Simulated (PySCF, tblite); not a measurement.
**C5H10B3N: geometry, infrared bands and NMR shifts**

What infrared bands and NMR shifts should C5H10B3N (`C#C[C@@H]1BBCCNB1`) show?

The runs use tblite 0.8.0 and PySCF 2.14.0, with density-fitted response routines of our own; the level of theory stands in each step. All values are computed, except where a source is named. Atoms are numbered from 0 throughout.

### Step 1. Starting geometry

19 atoms, charge 0, multiplicity 1; geometry from: force field or distance geometry start.

Bonds of the start (Å): C0–C1 1.23, C1–C2 1.45, C2–B3 1.62, B3–B4 1.68, B4–C5 1.58, C5–C6 1.53, C6–N7 1.44, N7–B8 1.51, B8–C2 1.57, C0–H9 1.07, C2–H10 1.11, B3–H11 1.19, B4–H12 1.17, C5–H13 1.09, C5–H14 1.12, C6–H15 1.10, C6–H16 1.12, N7–H17 1.02, B8–H18 1.19.

### Step 2. Relaxing the molecule with GFN2-xTB

Job settings and geometry (Å):

```
{"job": {"kind": "relax", "xc": "GFN2-xTB", "basis": "xTB"}, "charge": 0, "multiplicity": 1}
C      3.566800     0.440200     0.001400
C      2.463700     0.111300    -0.420200
C      1.168400    -0.308200    -0.926900
B      0.311100     1.056300    -1.074200
B     -0.748500     1.530100     0.142400
C     -1.780000     0.569100     0.860900
C     -1.886800    -0.717600     0.044800
N     -0.878900    -1.605100     0.552500
B      0.523200    -1.351000     0.058000
H      4.525600     0.741000     0.358000
H      1.295300    -0.809700    -1.908400
H      1.042600     1.945500    -1.368600
H     -1.089700     2.647900     0.121500
H     -2.733500     1.086200     0.967000
H     -1.385200     0.325300     1.880500
H     -2.925000    -1.072600     0.139600
H     -1.626700    -0.414900    -0.998100
H     -0.982500    -1.785900     1.553600
H      1.130400    -2.378500     0.008500
```

On the command line:

```sh
$ OMP_NUM_THREADS=1 python probes_run.py task.json out
```

This one command runs all jobs of the session in turn.

The program printed:

```text
step      E/eV     max force
  0    -605.74037    3.258
  1    -606.04045    6.507
  2    -606.36147    3.830
  3    -606.66724    1.873
  4    -606.91593    1.176
  5    -607.03685    1.133
  6    -607.12089    0.923
  7    -607.22663    0.851
  8    -607.31137    0.874
  9    -607.36326    0.511
 10    -607.39165    0.416
 11    -607.42111    0.347
 12    -607.44749    0.416
 13    -607.47063    0.286
 14    -607.49025    0.306
 15    -607.50754    0.314
 16    -607.52143    0.340
 17    -607.53508    0.340
 18    -607.55176    0.295
 19    -607.57120    0.364
 20    -607.59121    0.363
 21    -607.60848    0.252
 22    -607.62224    0.330
 23    -607.63618    0.346
 24    -607.65346    0.352
 25    -607.67396    0.329
 26    -607.69004    0.346
 27    -607.71147    0.349
 28    -607.72953    0.354
 29    -607.74460    0.325
 30    -607.75740    0.281
 31    -607.77299    0.367
 32    -607.79484    0.374
 33    -607.82201    0.308
 34    -607.83452    0.244
 35    -607.84331    0.245
 36    -607.85226    0.234
 37    -607.86220    0.197
 38    -607.87192    0.186
 39    -607.87741    0.194
 40    -607.88502    0.204
 41    -607.89144    0.227
 42    -607.89803    0.214
 43    -607.90338    0.168
 44    -607.90847    0.155
 45    -607.91367    0.171
 46    -607.91947    0.222
 47    -607.92586    0.253
 48    -607.93343    0.248
 49    -607.94096    0.282
 50    -607.94737    0.233
 51    -607.95189    0.176
 52    -607.95585    0.142
 53    -607.95935    0.155
 54    -607.96342    0.151
 55    -607.96680    0.124
 56    -607.96924    0.087
 57    -607.97087    0.074
 58    -607.97229    0.083
 59    -607.97365    0.094
 60    -607.97483    0.091
 61    -607.97563    0.053
 62    -607.97602    0.038
 63    -607.97623    0.034
 64    -607.97639    0.038
 65    -607.97654    0.032
 66    -607.97667    0.028
 67    -607.97677    0.021
 68    -607.97686    0.026
 69    -607.97696    0.028
 70    -607.97706    0.019
 71    -607.97713    0.017
 72    -607.97719    0.017
 73    -607.97725    0.022
 74    -607.97736    0.028
 75    -607.97752    0.032
 76    -607.97770    0.031
 77    -607.97784    0.029
 78    -607.97797    0.028
 79    -607.97812    0.029
 80    -607.97831    0.033
 81    -607.97850    0.032
 82    -607.97870    0.033
 83    -607.97893    0.042
 84    -607.97920    0.041
 85    -607.97947    0.047
 86    -607.97967    0.036
 87    -607.97982    0.024
 88    -607.97998    0.030
 89    -607.98017    0.040
 90    -607.98035    0.042
 91    -607.98050    0.029
 92    -607.98063    0.028
 93    -607.98075    0.022
 94    -607.98085    0.025
 95    -607.98094    0.021
 96    -607.98102    0.023
 97    -607.98112    0.026
 98    -607.98124    0.028
 99    -607.98136    0.025
100    -607.98147    0.027
101    -607.98159    0.028
102    -607.98176    0.036
103    -607.98193    0.072
104    -607.98209    0.072
105    -607.98223    0.033
106    -607.98245    0.033
107    -607.98263    0.057
108    -607.98324    0.099
109    -607.98403    0.111
110    -607.98506    0.082
111    -607.98620    0.077
112    -607.98743    0.076
113    -607.98877    0.063
114    -607.98625    0.232
115    -607.99050    0.113
116    -607.99109    0.152
117    -607.99243    0.061
118    -607.99334    0.092
119    -607.99424    0.100
120    -607.99528    0.074
121    -607.99520    0.100
122    -607.99609    0.149
123    -607.99648    0.049
124    -607.99688    0.061
125    -607.99744    0.070
126    -607.99790    0.064
127    -607.99903    0.072
128    -607.99981    0.072
129    -608.00067    0.082
130    -608.00150    0.141
131    -608.00278    0.103
132    -608.00421    0.107
133    -608.00576    0.108
134    -608.00703    0.118
135    -608.00787    0.104
136    -608.00885    0.145
137    -608.01004    0.133
138    -608.01080    0.113
139    -608.01143    0.095
140    -608.01195    0.065
141    -608.01240    0.119
142    -608.01262    0.075
143    -608.01282    0.048
144    -608.01292    0.036
145    -608.01301    0.027
146    -608.01309    0.024
147    -608.01318    0.024
148    -608.01329    0.019
149    -608.01340    0.021
150    -608.01351    0.021
151    -608.01363    0.025
152    -608.01376    0.023
153    -608.01388    0.025
154    -608.01398    0.027
155    -608.01406    0.033
156    -608.01416    0.031
157    -608.01428    0.052
158    -608.01442    0.037
159    -608.01459    0.053
160    -608.01481    0.040
161    -608.01508    0.030
162    -608.01521    0.026
163    -608.01533    0.020
164    -608.01540    0.027
165    -608.01546    0.016
166    -608.01550    0.013
167    -608.01552    0.014
168    -608.01554    0.009
```

The steps of the relaxation: (not every step is listed)

| step | energy from step 0 (eV) | largest force (eV/Å) |
| --- | --- | --- |
| 0 | 0.0000 | 3.2576 |
| 1 | -0.3001 | 6.5067 |
| 2 | -0.6211 | 3.8304 |
| 3 | -0.9269 | 1.8726 |
| 4 | -1.1756 | 1.1758 |
| 5 | -1.2965 | 1.1326 |
| 6 | -1.3805 | 0.9233 |
| 7 | -1.4863 | 0.8508 |
| 8 | -1.5710 | 0.8735 |
| 23 | -1.8958 | 0.3455 |
| 38 | -2.1316 | 0.1863 |
| 53 | -2.2190 | 0.1549 |
| 68 | -2.2365 | 0.0263 |
| 83 | -2.2386 | 0.0420 |
| 98 | -2.2409 | 0.0282 |
| 113 | -2.2484 | 0.0634 |
| 128 | -2.2594 | 0.0721 |
| 143 | -2.2725 | 0.0477 |
| 158 | -2.2740 | 0.0374 |
| 163 | -2.2750 | 0.0202 |
| 164 | -2.2750 | 0.0271 |
| 165 | -2.2751 | 0.0164 |
| 166 | -2.2751 | 0.0125 |
| 167 | -2.2752 | 0.0140 |
| 168 | -2.2752 | 0.0093 |

Close pairs (by a distance rule), those that changed most:

| bond | before (Å) | after (Å) | change (Å) |
| --- | --- | --- | --- |
| N7–B8 | 1.508 | 1.380 | -0.128 |
| B3–B4 | 1.681 | 1.621 | -0.060 |
| C2–B8 | 1.573 | 1.621 | +0.048 |
| C2–B3 | 1.618 | 1.572 | -0.046 |
| C0–C1 | 1.226 | 1.199 | -0.027 |
| C5–H14 | 1.120 | 1.095 | -0.025 |
| C6–N7 | 1.436 | 1.460 | +0.025 |
| C6–H16 | 1.117 | 1.098 | -0.018 |

The final coordinates are the input of the step that follows.

### Step 3. Vibrational analysis with GFN2-xTB

Job settings and geometry (Å):

```
{"job": {"kind": "ir", "xc": "GFN2-xTB", "basis": "xTB"}, "charge": 0, "multiplicity": 1}
C      2.821886     0.601144     0.910278
C      2.102559     0.253576     0.016760
C      1.245095    -0.193504    -1.062400
B      0.111439     0.808289    -1.490132
B     -0.452663     1.666335    -0.235478
C     -1.282594     0.832572     0.831275
C     -1.766696    -0.554280     0.389938
N     -0.704527    -1.537222     0.194282
B      0.521922    -1.502809    -0.437913
H      3.453650     0.926356     1.681939
H      1.890552    -0.514308    -1.885910
H     -0.286244     0.699305    -2.591658
H     -0.219299     2.777203     0.069571
H     -2.157093     1.391881     1.174142
H     -0.643102     0.709881     1.711450
H     -2.445910    -0.956785     1.150208
H     -2.340228    -0.451575    -0.540970
H     -0.979855    -2.431851     0.572066
H      1.121303    -2.514957    -0.464911
```

The program printed:

```text
mode    cm-1     km/mol
  1      20.9      0.53
  2     100.8      1.08
  3     104.5      0.97
  4     182.4      1.37
  5     221.8      0.10
  6     240.6      0.65
  7     259.4      1.01
  8     323.8      1.97
  9     387.6      3.38
 10     408.8      4.02
 11     465.6      5.29
 12     534.3      2.57
 13     583.4     15.06
 14     624.3     26.45
 15     632.5     34.44
 16     675.1      3.22
 17     696.6     58.89
 18     749.1     26.02
 19     769.8    113.88
 20     786.7     52.44
 21     806.0     12.80
 22     838.5      1.35
 23     878.2     18.33
 24     927.8      3.85
 25     958.1      7.67
 26    1030.6     84.33
 27    1052.4     29.97
 28    1075.2     16.63
 29    1080.4     38.11
 30    1129.1      6.48
 31    1136.2     19.94
 32    1169.5     59.36
 33    1240.4     12.99
 34    1244.1      4.32
 35    1299.3      8.79
 36    1346.6     39.12
 37    1357.4     27.96
 38    1435.8     22.75
 39    1463.6    109.17
 40    1495.5     39.37
 41    2273.3     48.16
 42    2573.8    212.73
 43    2582.5    175.85
 44    2596.3    135.78
 45    2889.0     51.41
 46    2922.8     57.55
 47    2926.0     60.35
 48    2943.9     44.16
 49    2964.6     50.23
 50    3391.4      0.71
 51    3436.0      1.84
```

Which atoms move in the most intense modes:

| cm⁻¹ | km/mol | atoms |
| --- | --- | --- |
| 770 | 113.9 | H18 16 %, B4 13 %, C2 12 %, C5 10 % |
| 1031 | 84.3 | C2 30 %, H11 20 %, H10 13 %, B3 12 % |
| 1170 | 59.4 | H18 21 %, H16 15 %, C6 14 %, H13 12 % |
| 1464 | 109.2 | N7 33 %, B8 22 %, H16 12 %, H15 11 % |
| 2574 | 212.7 | H18 90 % |
| 2582 | 175.8 | H11 86 % |
| 2596 | 135.8 | H12 88 % |
| 2926 | 60.4 | H15 78 %, H16 13 % |

### Step 4. Shielding tensors: PBE0/pcSseg-1

Settings changed since step 3:

```diff
@@ -1,2 +1,2 @@
-{"job": {"kind": "ir", "xc": "GFN2-xTB", "basis": "xTB"}, "charge": 0, "multiplicity": 1}
+{"job": {"kind": "nmr", "xc": "PBE0", "basis": "pcSseg-1"}, "charge": 0, "multiplicity": 1}
 C      2.821886     0.601144     0.910278
```

Level: GIAO PBE0/pcSseg-1 NMR shielding, non-relativistic, gas phase.

The program printed:

```text
coarse grid: 15952 points
cycle   1  E = -325.2197027260  dE =  1.136e+00  |g| = 4.730e-01  |ddm| = 4.032e+00
cycle   2  E = -325.2283813353  dE = -8.679e-03  |g| = 4.560e-01  |ddm| = 1.051e+00
cycle   3  E = -325.2804232147  dE = -5.204e-02  |g| = 7.779e-02  |ddm| = 5.284e-01
cycle   4  E = -325.2814724203  dE = -1.049e-03  |g| = 3.927e-02  |ddm| = 9.506e-02
cycle   5  E = -325.2817865446  dE = -3.141e-04  |g| = 1.468e-02  |ddm| = 3.593e-02
cycle   6  E = -325.2818337546  dE = -4.721e-05  |g| = 6.141e-03  |ddm| = 1.491e-02
cycle   7  E = -325.2818427757  dE = -9.021e-06  |g| = 1.083e-03  |ddm| = 5.281e-03
final grid: 154376 points
cycle   8  E = -325.3296646871  dE = -4.951e-05  |g| = 8.865e-03  |ddm| = 4.347e-02
cycle   9  E = -325.3296495929  dE =  1.509e-05  |g| = 1.187e-02  |ddm| = 2.032e-02
cycle  10  E = -325.3296841800  dE = -3.459e-05  |g| = 2.670e-03  |ddm| = 1.172e-02
cycle  11  E = -325.3296858808  dE = -1.701e-06  |g| = 4.753e-04  |ddm| = 2.042e-03
cycle  12  E = -325.3296859342  dE = -5.333e-08  |g| = 1.538e-04  |ddm| = 5.179e-04
cycle  13  E = -325.3296859395  dE = -5.289e-09  |g| = 4.600e-05  |ddm| = 1.530e-04
cycle  14  E = -325.3296859399  dE = -4.311e-10  |g| = 1.367e-05  |ddm| = 4.307e-05
converged SCF energy = -325.3296859399

GIAO shielding tensors (ppm)
atom      isotropic    diamagn.    paramagn.     s11        s22        s33       span
  0 C      111.169     259.950    -148.781     41.393     49.902    242.212    200.819
  1 C       98.851     264.098    -165.246     -4.109      7.084    293.579    297.687
  2 C      152.877     252.223     -99.346    123.819    151.575    183.237     59.418
  3 B        3.183     193.028    -189.845   -101.082    -19.771    130.403    231.486
  4 B       -4.865     194.075    -198.940   -116.706    -23.824    125.935    242.641
  5 C      154.887     250.981     -96.094    126.824    148.361    189.476     62.652
  6 C      137.689     244.177    -106.488    119.768    131.510    161.789     42.021
  7 N      128.986     319.269    -190.283     33.176    150.927    202.855    169.679
  8 B       66.899     194.511    -127.612     24.624     58.982    117.093     92.469
  9 H       30.251      35.355      -5.104     25.318     25.593     39.841     14.523
 10 H       28.174      27.925       0.249     23.719     27.697     33.106      9.386
 11 H       22.499      29.649      -7.150     13.287     24.912     29.299     16.013
 12 H       21.903      29.848      -7.945     11.839     24.662     29.207     17.368
 13 H       29.698      29.559       0.139     24.829     28.592     35.674     10.845
 14 H       29.655      31.321      -1.665     25.789     28.782     34.395      8.605
 15 H       28.475      29.034      -0.559     23.127     28.537     33.762     10.636
 16 H       28.314      29.403      -1.090     24.084     27.433     33.424      9.340
 17 H       26.606      30.241      -3.635     19.925     27.347     32.546     12.621
 18 H       26.739      29.529      -2.790     24.943     27.449     27.826      2.883
```

It took 39 s on 1 thread of Arm Neoverse V1, shared host; peak memory 1 GiB.

Shifts follow as δ = σ(reference) − σ, with reference shieldings (ppm) from runs at the same level and on the same kind of geometry: 1H TMS 31.72, 13C TMS 186.9, 15N NH3 267.7, 11B BF3·OEt2 100.1. The references are single molecules in the gas phase, so shifts against H2O, NH3, PH3, H3PO4 or CFCl3 are not on the usual liquid scales and can be off by tens of ppm.

| atoms | environment | σ (ppm) | δ (ppm) | δ scaled to CDCl3 |
| --- | --- | --- | --- | --- |
| C1 | alkyne carbon | 98.9 | 88.1 | 84.0 |
| C0 | terminal alkyne carbon | 111.2 | 75.8 | 72.0 |
| C6 | sp3 CH2 bonded to N | 137.7 | 49.2 | 46.1 |
| C2 | propargylic sp3 CH bonded to 2 B | 152.9 | 34.0 | 31.3 |
| C5 | sp3 CH2 bonded to B | 154.9 | 32.0 | 29.4 |
| H12 | hydrogen on a boron bonded to C, B, in a 7-membered ring | 21.90 | 9.81 | – |
| H11 | hydrogen on a boron bonded to C, B, in a 7-membered ring | 22.50 | 9.22 | – |
| H17 | hydrogen on a nitrogen bonded to C, B, in a 7-membered ring | 26.61 | 5.11 | – |
| H18 | hydrogen on a boron bonded to C, N, in a 7-membered ring | 26.74 | 4.98 | – |
| H10 | hydrogen on a propargylic sp3 CH bonded to 2 B | 28.17 | 3.54 | 3.45 |
| H16 | hydrogen on an sp3 CH2 bonded to N | 28.31 | 3.40 | 3.31 |
| H15 | hydrogen on an sp3 CH2 bonded to N | 28.48 | 3.24 | 3.16 |
| H14 | hydrogen on an sp3 CH2 bonded to B | 29.66 | 2.06 | 2.05 |
| H13 | hydrogen on an sp3 CH2 bonded to B | 29.70 | 2.02 | 2.01 |
| H9 | hydrogen on a terminal alkyne carbon | 30.25 | 1.47 | 1.49 |
| B4 | boron bonded to C, B, H, in a 7-membered ring | -4.9 | 104.9 | – |
| B3 | boron bonded to C, B, H, in a 7-membered ring | 3.2 | 96.9 | – |
| B8 | boron bonded to C, N, H, in a 7-membered ring | 66.9 | 33.2 | – |
| N7 | nitrogen bonded to C, B, H, in a 7-membered ring | 129.0 | 138.7 | – |

The scaled column applies a straight-line fit of computed shieldings to shifts measured in CDCl3 (root-mean-square error 0.16 ppm for H, 1.9 ppm for C).

The run also stored atomic charges by several schemes (e):

| atoms | Mulliken | IAO | Hirshfeld | ESP fit |
| --- | --- | --- | --- | --- |
| C0 | -0.44 | -0.28 | -0.13 | -0.43 |
| C1 | 0.24 | 0.00 | -0.03 | -0.10 |
| C2 | -0.54 | -0.37 | -0.14 | 0.19 |
| B3 | 0.16 | 0.04 | 0.09 | -0.04 |
| B4 | 0.14 | 0.06 | 0.10 | 0.23 |
| C5 | -0.46 | -0.39 | -0.13 | -0.15 |
| C6 | -0.01 | -0.15 | -0.01 | 0.04 |
| N7 | -0.50 | -0.36 | -0.16 | -0.40 |
| B8 | 0.35 | 0.13 | 0.14 | 0.09 |

Mayer bond orders: C0–C1 2.51, C1–C2 1.04, C2–B3 0.94, B3–B4 1.06, B4–C5 0.96, C5–C6 1.06, C6–N7 0.94, N7–B8 1.39, B8–C2 0.85.

Ring of atoms C2, B3, B4, C5, C6, N7, B8: NICS(0) 0.1, NICS(1) -1.6, NICS(1)zz 1.7 ppm (means of both faces).

### Step 5. Summary of results

```
                                   quantity                                                           value
  strongest single infrared mode (GFN2-xTB)                                           2574 cm⁻¹, 213 km/mol
               zero-point energy (GFN2-xTB)                                                   90.4 kcal/mol
     13C shifts against TMS (PBE0/pcSseg-1)                                88.1, 75.8, 49.2, 34.0, 32.0 ppm
      1H shifts against TMS (PBE0/pcSseg-1)  9.81, 9.22, 5.11, 4.98, 3.54, 3.40, 3.24, 2.06, 2.02, 1.47 ppm
11B shifts against BF3·OEt2 (PBE0/pcSseg-1)                                           104.9, 96.9, 33.2 ppm
     15N shifts against NH3 (PBE0/pcSseg-1)                                                       138.7 ppm
```

In words: Over 168 steps the energy fell by 2.275 eV; of the close pairs, N7–B8 changed most, 1.508 to 1.380 Å. All 51 modes are real, so the xTB geometry is a minimum. The strongest single mode, at 2574 cm⁻¹, moves mainly H18. GFN2-xTB is a fitted tight-binding method: band positions and strengths are rough. Its intensities can rank the bands wrongly. At PBE0/pcSseg-1: Shielding is most anisotropic at C1 (span 298 ppm, paramagnetic term -165 ppm).
